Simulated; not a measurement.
# C4H7B (SMILES C#CB(C)C): r2SCAN/cc-pVDZ

Aim: the vertical ionisation energy of C4H7B at r2SCAN/cc-pVDZ, from 2 runs. 

The calculation is run with an electronic-structure code.

33 further runs of the same task are left out: 33 set aside as unsound or not needed. Runs told in other sessions of the task aren't counted.

## Step 1: Starting point

The species is C4H7B (12 atoms), meant as a singlet with charge 0. SMILES: `C#CB(C)C`. Geometry: relaxed at PBE0-D4/def2-TZVP.

Bond lengths: C1–C2 1.208 Å, C2–B3 1.525 Å, B3–C4 1.564 Å, B3–C5 1.564 Å, C1–H6 1.066 Å, C4–H7 1.093 Å, C4–H8 1.101 Å, C4–H9 1.091 Å, C5–H10 1.101 Å, C5–H11 1.091 Å, C5–H12 1.093 Å. Some angles: C1–C2–B3 179.9°, C2–B3–C4 119.1°, C2–B3–C5 119.2°, C4–B3–C5 121.7°, C2–C1–H6 180.0°, B3–C4–H7 113.4°, B3–C4–H8 106.2°, B3–C4–H9 114.2°, B3–C5–H10 106.3°, B3–C5–H11 114.3°.

## Step 2: The energy at r2SCAN/cc-pVDZ

The input, run.yaml:

```yaml
crystal:
  periodic: [false, false, false]
  atoms:
    - {symbol: C, position_ang: [-0.661600, 2.532300, 0.484500]}
    - {symbol: C, position_ang: [-0.357900, 1.383300, 0.266900]}
    - {symbol: B, position_ang: [0.024200, -0.067500, -0.009200]}
    - {symbol: C, position_ang: [-0.665800, -1.205600, 0.811900]}
    - {symbol: C, position_ang: [1.094600, -0.379000, -1.106000]}
    - {symbol: H, position_ang: [-0.929800, 3.545600, 0.676300]}
    - {symbol: H, position_ang: [-0.078400, -2.125800, 0.854900]}
    - {symbol: H, position_ang: [-1.592200, -1.454800, 0.272500]}
    - {symbol: H, position_ang: [-0.970700, -0.909700, 1.817200]}
    - {symbol: H, position_ang: [2.071000, -0.357100, -0.598500]}
    - {symbol: H, position_ang: [1.148800, 0.363300, -1.904000]}
    - {symbol: H, position_ang: [0.995000, -1.380100, -1.532400]}
basis:
  gaussian:
    orbitals: cc-pVDZ
hamiltonian:
  xc: {name: r2SCAN}
accuracy: high
output: {orbitals: {seedname: orbitals}}
```

Run with:

```console
$ dft run run.yaml --threads 1 --pin off --max-ram 2610MiB --events-out events.jsonl --progress --plain --runs-dir runs
```

The program printed:

```text
Warning: RAYON_NUM_THREADS=1 ignored (pool sized by the plan → 1); use --threads N
Functional definition: r2SCAN
  name "r2SCAN"
  parameter k0 = 0.174
  parameter k1 = 0.065
  parameter a1 = 4.9479
  exchange = r2scan_x(k0 = k0, k1 = k1, a1 = a1)
  correlation = r2scan_c
2485 factors; integrals over basis functions are off by at most 3.4e-9 eV
mean field evaluation 1: about -4922.6258 eV, gradient 6.7e1 eV
mean field evaluation 2: about -4917.4734 eV, gradient 7.8e1 eV
mean field evaluation 4: about -4934.1282 eV, gradient 5.1e0 eV
mean field evaluation 8: about -4934.1947 eV, gradient 4.1e-2 eV
mean field evaluation 16: about -4934.1947 eV, gradient 6.8e-6 eV
mean field -4934.19467658 eV, -181.3283098470 hartree, gradient 1.4e-8 eV, S^2 0.000000; 0 other end points of the search recorded, 0 dependent functions left out
reference -4934.19467740 eV, -181.3283098771 hartree; 18, 18 occupied and 87, 87 virtual orbitals, 2485 factors
Total energy: -4934.19467740 eV, -181.3283098771 hartree
```

Wall time 16 s (1 thread of Arm Neoverse V2, shared host); peak memory 0.36 GiB.

## Step 3: The doublet cation, same level

The input, job.yaml:

```yaml
crystal:
  periodic: [false, false, false]
  atoms:
    - {symbol: C, position_ang: [-0.661600, 2.532300, 0.484500]}
    - {symbol: C, position_ang: [-0.357900, 1.383300, 0.266900]}
    - {symbol: B, position_ang: [0.024200, -0.067500, -0.009200]}
    - {symbol: C, position_ang: [-0.665800, -1.205600, 0.811900]}
    - {symbol: C, position_ang: [1.094600, -0.379000, -1.106000]}
    - {symbol: H, position_ang: [-0.929800, 3.545600, 0.676300]}
    - {symbol: H, position_ang: [-0.078400, -2.125800, 0.854900]}
    - {symbol: H, position_ang: [-1.592200, -1.454800, 0.272500]}
    - {symbol: H, position_ang: [-0.970700, -0.909700, 1.817200]}
    - {symbol: H, position_ang: [2.071000, -0.357100, -0.598500]}
    - {symbol: H, position_ang: [1.148800, 0.363300, -1.904000]}
    - {symbol: H, position_ang: [0.995000, -1.380100, -1.532400]}
basis:
  gaussian:
    orbitals: cc-pVDZ
total_charge: 1
magnetization:
  spin_polarized: true
  initial_magnetization: 1
hamiltonian:
  xc: {name: r2SCAN}
accuracy: high
output:
  orbitals: {seedname: orbitals}
```

Run with:

```console
$ dft run job.yaml --threads 1 --pin off --max-ram 2610MiB --events-out events.jsonl --progress --plain --runs-dir runs
```

The program printed:

```text
Warning: RAYON_NUM_THREADS=1 ignored (pool sized by the plan → 1); use --threads N
[... 7 set-up lines as earlier in the session ...]
2484 factors; integrals over basis functions are off by at most 3.4e-9 eV
mean field evaluation 1: about -4909.0355 eV, gradient 5.5e1 eV
mean field evaluation 2: about -4878.6205 eV, gradient 8.4e1 eV
mean field evaluation 4: about -4924.0419 eV, gradient 9.3e0 eV
mean field evaluation 8: about -4924.5712 eV, gradient 3.2e-1 eV
mean field evaluation 16: about -4924.5738 eV, gradient 3.8e-3 eV
mean field evaluation 32: about -4924.5738 eV, gradient 2.1e-8 eV
mean field -4924.57383910 eV, -180.9747505908 hartree, gradient 2.2e-8 eV, S^2 0.755802; 3 other end points of the search recorded, 0 dependent functions left out
reference -4924.57384120 eV, -180.9747506680 hartree; 18, 17 occupied and 87, 88 virtual orbitals, 2484 factors
Total energy: -4924.57384120 eV, -180.9747506680 hartree
```

Wall time 38 s (1 thread of Arm Neoverse V2, shared host); peak memory 0.55 GiB.

## Step 4: What came out

Level: r2SCAN/cc-pVDZ.

| quantity | value |
| --- | --- |
| singlet C4H7B: total energy | -181.32831 Eh |
| singlet C4H7B: HOMO energy | -6.62 eV |
| singlet C4H7B: LUMO energy | -1.94 eV |
| singlet C4H7B: HOMO–LUMO gap | 4.69 eV |
| doublet cation: total energy | -180.97475 Eh |
| doublet cation: HOMO energy (highest over α and β) | -13.73 eV |
| doublet cation: LUMO energy (lowest over α and β) | -12.51 eV |
| doublet cation: ⟨S²⟩ | 0.756 |
| vertical ionisation energy (to the doublet cation) | 9.621 eV |

In words: The vertical ionisation energy comes to 9.62 eV (928 kJ/mol). The negative HOMO energy of the first species, 6.62 eV, lies 3.00 eV below that difference.
